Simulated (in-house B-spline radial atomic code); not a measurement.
# Cm²⁶⁺: binding energies from hole states

Aim: the cost of two holes at once in Cm²⁶⁺, against the sum of the two single holes.

Program: in-house B-spline radial atomic code version 1. Level of theory: Dirac-Hartree-Fock, average of configuration, Fermi nucleus, basis-set limit. These are calculated values, not measurements, unless marked.

## Step 1: The atom as given

- element: curium (Z = 96)
- charge: +26
- electrons: 70
- configuration: [Xe] 4f14 5d2
- Hamiltonian: Dirac-Coulomb
- nucleus: Fermi, rms radius 5.815 fm

The outer shells:

[Xe] 4f14 5d2
```
[Xe] core
4f [↑↓][↑↓][↑↓][↑↓][↑↓][↑↓][↑↓]
5d [↑ ][↑ ][  ][  ][  ]
```

The boxes draw the filling by Hund's rule, which heavy ions in jj coupling don't follow; these runs average over all states of the configuration.

The run's settings:

```ini
Z = 96
electrons = 70.0
configuration = [Xe] 4f14 5d2
hamiltonian = dirac
method = hf
spin_polarised = False
nucleus = fermi
rms_radius = 5.815319278795736
mass_number = 247
atomic_mass = 247.070352678
speed_of_light = 137.035999084
```

The reference is known from an earlier run: -31062.152266 hartree in all. Up to eight levels, counted from the top:

```tsv
orbital	occupation	energy (eV)	<r> (bohr)
4d5/2	6	-1543.60	0.3353
4f5/2	6	-1163.62	0.3182
4f7/2	8	-1148.56	0.3232
5s1/2	2	-1010.41	0.5888
5p1/2	2	-927.72	0.6018
5p3/2	4	-839.69	0.6594
5d3/2	0.8	-723.13	0.6918
5d5/2	1.2	-708.12	0.7083
```

Single holes known from earlier runs (ΔSCF): 1s 129791.3 eV, 3p3/2 5551.37 eV, 3d5/2 4711.44 eV, 4d5/2 1537.84 eV, 5s 1009.46 eV, 5d 713.53 eV.

## Step 2: The 3p3/2 and 3d5/2 holes

In configurations, a minus sign after the shell means j = l − 1/2 and a plus sign j = l + 1/2; the count of electrons follows.

Settings: those of step 1 with these lines changed.

```diff
@@ -1,4 +1,4 @@
 Z = 96
-electrons = 70.0
-configuration = [Xe] 4f14 5d2
+electrons = 68.0
+configuration = 1s2 2s2 2p6 3s2 3p-2 3p+3 3d-4 3d+5 4s2 4p6 4d10 4f14 5s2 5p6 5d2
 hamiltonian = dirac
```

Results of the run (chosen fields of its result record, rounded):

```text
status: converged
iterations: 9
energy [hartree]: {"total": -30680.7829252, "kinetic": 38569.710105, "nuclear": -78007.2597747, "coulomb": 9210.40483795, "exact_exchange": -453.638093493}
breit [hartree]: {"gaunt": 48.10472, "retardation": -4.989142, "frequency_dependence": -1.182636}
qed [hartree]: {"self_energy": 40.82503, "uehling": -10.91449, "wichmann_kroll": 0.6087726}
recoil [hartree]: 0.03875299
total_with_corrections [hartree]: -30608.2919159
orbitals [hartree, bohr; first row names the columns]:
  - ["name", "occ", "eps", "<r>"]
  - ["1s1/2", 2.0, -4786.0666, 0.012806]
  - ["2s1/2", 2.0, -945.48678, 0.052832]
  - ["2p1/2", 2.0, -913.88346, 0.042563]
  - ["2p3/2", 4.0, -738.82198, 0.053316]
  - ["3s1/2", 2.0, -268.9328, 0.13704]
  - ["3p1/2", 2.0, -255.1435, 0.12838]
  - ["3p3/2", 3.0, -213.30303, 0.14782]
  - ["3d3/2", 4.0, -191.58337, 0.1266]
  - ["3d5/2", 5.0, -183.07327, 0.13274]
  - ["4s1/2", 2.0, -93.013255, 0.29337]
  - ["4p1/2", 2.0, -86.388931, 0.2903]
  - ["4p3/2", 4.0, -74.696691, 0.32418]
  - ["4d3/2", 4.0, -64.214966, 0.31741]
  - ["4d5/2", 6.0, -61.986854, 0.32707]
  - ["4f5/2", 6.0, -48.267303, 0.30612]
  - ["4f7/2", 8.0, -47.546818, 0.31155]
  - ["5s1/2", 2.0, -40.675698, 0.57408]
  - ["5p1/2", 2.0, -37.596164, 0.58475]
  - ["5p3/2", 4.0, -34.105598, 0.63972]
  - ["5d3/2", 0.8, -29.76211, 0.66507]
  - ["5d5/2", 1.2, -29.138865, 0.68095]
sum_r [bohr^k]: {"-1": 812.7824, "1": 18.82498, "2": 8.318482}
energy_minus_base [hartree]: 381.369341
energy_minus_base_with_corrections [hartree]: 380.612477
```

Wall time 0.83 s (1 thread, shared host).

energy_minus_base is the energy less that of the reference run.

## Step 3: The 1s and 4d5/2 holes

Settings: those of step 2 with these lines changed.

```diff
@@ -2,3 +2,3 @@
 electrons = 68.0
-configuration = 1s2 2s2 2p6 3s2 3p-2 3p+3 3d-4 3d+5 4s2 4p6 4d10 4f14 5s2 5p6 5d2
+configuration = 1s1 2s2 2p6 3s2 3p6 3d10 4s2 4p6 4d-4 4d+5 4f14 5s2 5p6 5d2
 hamiltonian = dirac
```

From the record:

```text
status: converged
iterations: 9
energy [hartree]: {"total": -26233.0265793, "kinetic": 32251.273234, "nuclear": -67096.4902162, "coulomb": 9003.91519348, "exact_exchange": -391.72479058}
breit [hartree]: {"gaunt": 26.21773, "retardation": -3.463767, "frequency_dependence": -0.6828739}
qed [hartree]: {"self_energy": 25.93036, "uehling": -6.688306, "wichmann_kroll": 0.3728222}
recoil [hartree]: 0.03519557
total_with_corrections [hartree]: -26191.305418
orbitals [hartree, bohr; first row names the columns]:
  - ["name", "occ", "eps", "<r>"]
  - ["1s1/2", 1.0, -4844.5533, 0.012785]
  - ["2s1/2", 2.0, -955.81094, 0.052409]
  - ["2p1/2", 2.0, -929.57238, 0.042012]
  - ["2p3/2", 4.0, -748.40741, 0.052781]
  - ["3s1/2", 2.0, -270.40178, 0.13629]
  - ["3p1/2", 2.0, -256.98824, 0.1273]
  - ["3p3/2", 4.0, -214.15996, 0.14641]
  - ["3d3/2", 4.0, -191.44738, 0.12591]
  - ["3d5/2", 6.0, -182.89656, 0.13169]
  - ["4s1/2", 2.0, -93.040809, 0.29283]
  - ["4p1/2", 2.0, -86.628318, 0.28934]
  - ["4p3/2", 4.0, -74.701824, 0.32404]
  - ["4d3/2", 4.0, -64.04583, 0.31779]
  - ["4d5/2", 5.0, -61.827478, 0.3278]
  - ["4f5/2", 6.0, -47.654416, 0.30936]
  - ["4f7/2", 8.0, -46.96159, 0.31412]
  - ["5s1/2", 2.0, -40.729341, 0.57327]
  - ["5p1/2", 2.0, -37.703535, 0.58305]
  - ["5p3/2", 4.0, -34.159027, 0.63866]
  - ["5d3/2", 0.8, -29.739572, 0.66528]
  - ["5d5/2", 1.2, -29.099032, 0.68177]
sum_r [bohr^k]: {"-1": 699.0488, "1": 18.77671, "2": 8.253369}
energy_minus_base [hartree]: 4829.12569
energy_minus_base_with_corrections [hartree]: 4797.59897
```

Wall time 0.84 s (1 thread, shared host).

## Step 4: The 5s and 5d holes

Settings: those of step 3 with these lines changed.

```diff
@@ -2,3 +2,3 @@
 electrons = 68.0
-configuration = 1s1 2s2 2p6 3s2 3p6 3d10 4s2 4p6 4d-4 4d+5 4f14 5s2 5p6 5d2
+configuration = 1s2 2s2 2p6 3s2 3p6 3d10 4s2 4p6 4d10 4f14 5s1 5p6 5d1
 hamiltonian = dirac
```

From the record:

```text
status: converged
iterations: 9
energy [hartree]: {"total": -30997.5663563, "kinetic": 38874.9114265, "nuclear": -78886.0139812, "coulomb": 9485.98092932, "exact_exchange": -472.444730835}
breit [hartree]: {"gaunt": 48.93934, "retardation": -5.123885, "frequency_dependence": -1.240761}
qed [hartree]: {"self_energy": 40.82773, "uehling": -10.88917, "wichmann_kroll": 0.607488}
recoil [hartree]: 0.03850885
total_with_corrections [hartree]: -30924.4071052
orbitals [hartree, bohr; first row names the columns]:
  - ["name", "occ", "eps", "<r>"]
  - ["1s1/2", 2.0, -4776.7774, 0.012807]
  - ["2s1/2", 2.0, -937.19588, 0.052875]
  - ["2p1/2", 2.0, -905.17701, 0.042599]
  - ["2p3/2", 4.0, -730.77486, 0.053345]
  - ["3s1/2", 2.0, -263.79799, 0.13772]
  - ["3p1/2", 2.0, -249.25388, 0.12913]
  - ["3p3/2", 4.0, -208.13875, 0.14825]
  - ["3d3/2", 4.0, -185.46728, 0.12771]
  - ["3d5/2", 6.0, -177.38457, 0.1333]
  - ["4s1/2", 2.0, -90.456374, 0.29725]
  - ["4p1/2", 2.0, -83.770818, 0.29447]
  - ["4p3/2", 4.0, -72.548201, 0.32928]
  - ["4d3/2", 4.0, -61.878488, 0.32406]
  - ["4d5/2", 6.0, -59.812723, 0.3343]
  - ["4f5/2", 6.0, -45.877434, 0.31669]
  - ["4f7/2", 8.0, -45.318835, 0.32154]
  - ["5s1/2", 1.0, -39.867694, 0.58257]
  - ["5p1/2", 2.0, -36.608758, 0.59532]
  - ["5p3/2", 4.0, -33.28224, 0.65157]
  - ["5d3/2", 0.4, -29.073742, 0.6797]
  - ["5d5/2", 0.6, -28.497461, 0.6954]
sum_r [bohr^k]: {"-1": 821.9356, "1": 18.21089, "2": 7.80132}
energy_minus_base [hartree]: 64.5859102
energy_minus_base_with_corrections [hartree]: 64.4972873
```

It took 0.81 s on 1 thread, shared host.

## Step 5: The 3d5/2 and 5s holes

Settings: those of step 4 with these lines changed.

```diff
@@ -2,3 +2,3 @@
 electrons = 68.0
-configuration = 1s2 2s2 2p6 3s2 3p6 3d10 4s2 4p6 4d10 4f14 5s1 5p6 5d1
+configuration = 1s2 2s2 2p6 3s2 3p6 3d-4 3d+5 4s2 4p6 4d10 4f14 5s1 5p6 5d2
 hamiltonian = dirac
```

From the record:

```text
status: converged
iterations: 9
energy [hartree]: {"total": -30850.148919, "kinetic": 38737.2359354, "nuclear": -78461.4833301, "coulomb": 9336.45147156, "exact_exchange": -462.352995853}
breit [hartree]: {"gaunt": 48.6449, "retardation": -5.080353, "frequency_dependence": -1.238669}
qed [hartree]: {"self_energy": 40.84017, "uehling": -10.89479, "wichmann_kroll": 0.6078018}
recoil [hartree]: 0.03874211
total_with_corrections [hartree]: -30777.2311177
orbitals [hartree, bohr; first row names the columns]:
  - ["name", "occ", "eps", "<r>"]
  - ["1s1/2", 2.0, -4781.304, 0.012807]
  - ["2s1/2", 2.0, -941.60868, 0.052857]
  - ["2p1/2", 2.0, -909.73399, 0.042589]
  - ["2p3/2", 4.0, -735.08191, 0.053309]
  - ["3s1/2", 2.0, -266.75645, 0.13736]
  - ["3p1/2", 2.0, -252.47968, 0.12872]
  - ["3p3/2", 4.0, -210.81322, 0.14775]
  - ["3d3/2", 4.0, -188.83113, 0.12708]
  - ["3d5/2", 5.0, -180.59158, 0.13329]
  - ["4s1/2", 2.0, -91.833222, 0.29536]
  - ["4p1/2", 2.0, -85.189988, 0.29225]
  - ["4p3/2", 4.0, -73.742727, 0.3267]
  - ["4d3/2", 4.0, -63.163039, 0.32046]
  - ["4d5/2", 6.0, -60.996839, 0.33016]
  - ["4f5/2", 6.0, -47.168902, 0.31102]
  - ["4f7/2", 8.0, -46.511656, 0.31631]
  - ["5s1/2", 1.0, -40.375092, 0.57771]
  - ["5p1/2", 2.0, -37.120078, 0.58975]
  - ["5p3/2", 4.0, -33.716675, 0.64543]
  - ["5d3/2", 0.8, -29.454875, 0.67165]
  - ["5d5/2", 1.2, -28.84907, 0.68754]
sum_r [bohr^k]: {"-1": 817.5135, "1": 18.5703, "2": 8.132747}
energy_minus_base [hartree]: 212.003347
energy_minus_base_with_corrections [hartree]: 211.673275
```

Run time: 0.83 s. Hardware: 1 thread, shared host.

## Step 6: The 1s and 1s holes

Settings: those of step 5 with these lines changed.

```diff
@@ -2,3 +2,3 @@
 electrons = 68.0
-configuration = 1s2 2s2 2p6 3s2 3p6 3d-4 3d+5 4s2 4p6 4d10 4f14 5s1 5p6 5d2
+configuration = 2s2 2p6 3s2 3p6 3d10 4s2 4p6 4d10 4f14 5s2 5p6 5d2
 hamiltonian = dirac
```

From the record:

```text
status: converged
iterations: 9
energy [hartree]: {"total": -21454.1149545, "kinetic": 25553.3954781, "nuclear": -55382.7077292, "coulomb": 8768.52015791, "exact_exchange": -393.322861319}
breit [hartree]: {"gaunt": 16.91156, "retardation": -1.72431, "frequency_dependence": -0.08607112}
qed [hartree]: {"self_energy": 10.72231, "uehling": -2.390953, "wichmann_kroll": 0.1331408}
recoil [hartree]: 0.03207578
total_with_corrections [hartree]: -21430.5172037
orbitals [hartree, bohr; first row names the columns]:
  - ["name", "occ", "eps", "<r>"]
  - ["2s1/2", 2.0, -972.28489, 0.051993]
  - ["2p1/2", 2.0, -952.01665, 0.04144]
  - ["2p3/2", 4.0, -763.99714, 0.052236]
  - ["3s1/2", 2.0, -275.0738, 0.13497]
  - ["3p1/2", 2.0, -262.82215, 0.12558]
  - ["3p3/2", 4.0, -218.31456, 0.14474]
  - ["3d3/2", 4.0, -195.45552, 0.12427]
  - ["3d5/2", 6.0, -186.54662, 0.12996]
  - ["4s1/2", 2.0, -94.247289, 0.29005]
  - ["4p1/2", 2.0, -88.029286, 0.28567]
  - ["4p3/2", 4.0, -75.781546, 0.32052]
  - ["4d3/2", 4.0, -64.83143, 0.3141]
  - ["4d5/2", 6.0, -62.529775, 0.32448]
  - ["4f5/2", 6.0, -48.007044, 0.30605]
  - ["4f7/2", 8.0, -47.375733, 0.31095]
  - ["5s1/2", 2.0, -41.028298, 0.5692]
  - ["5p1/2", 2.0, -38.055596, 0.57772]
  - ["5p3/2", 4.0, -34.420123, 0.63385]
  - ["5d3/2", 0.8, -29.931423, 0.66057]
  - ["5d5/2", 1.2, -29.290692, 0.67677]
sum_r [bohr^k]: {"-1": 576.9491, "1": 18.90324, "2": 8.224818}
energy_minus_base [hartree]: 9608.03731
energy_minus_base_with_corrections [hartree]: 9558.38719
```

It took 0.78 s on 1 thread, shared host.

## Step 7: Binding energies

| two holes | ΔSCF (eV) | less the two single holes (eV) |
| --- | --- | --- |
| 3p3/2 and 3d5/2 | 10377.6 | 114.78 |
| 1s and 4d5/2 | 131407.2 | 78.09 |
| 5s and 5d | 1757.47 | 34.48 |
| 3d5/2 and 5s | 5768.90 | 48.01 |
| 1s and 1s | 261448.0 | 1865.46 |

**Reading.** Two holes cost more than the sum of each, because the second electron leaves a more charged ion. The excess runs from 34.5 eV (5s and 5d) to 1865.5 eV (1s and 1s); it tends to be largest where both holes are compact. Two partly filled shells share a symmetry and can mix in the average, which may lower the energy, in these hole states: 3p3/2 and 3d5/2; 1s and 4d5/2; 3d5/2 and 5s; 3d5/2; 4d5/2. Values are for the free ion, measured from the vacuum level.
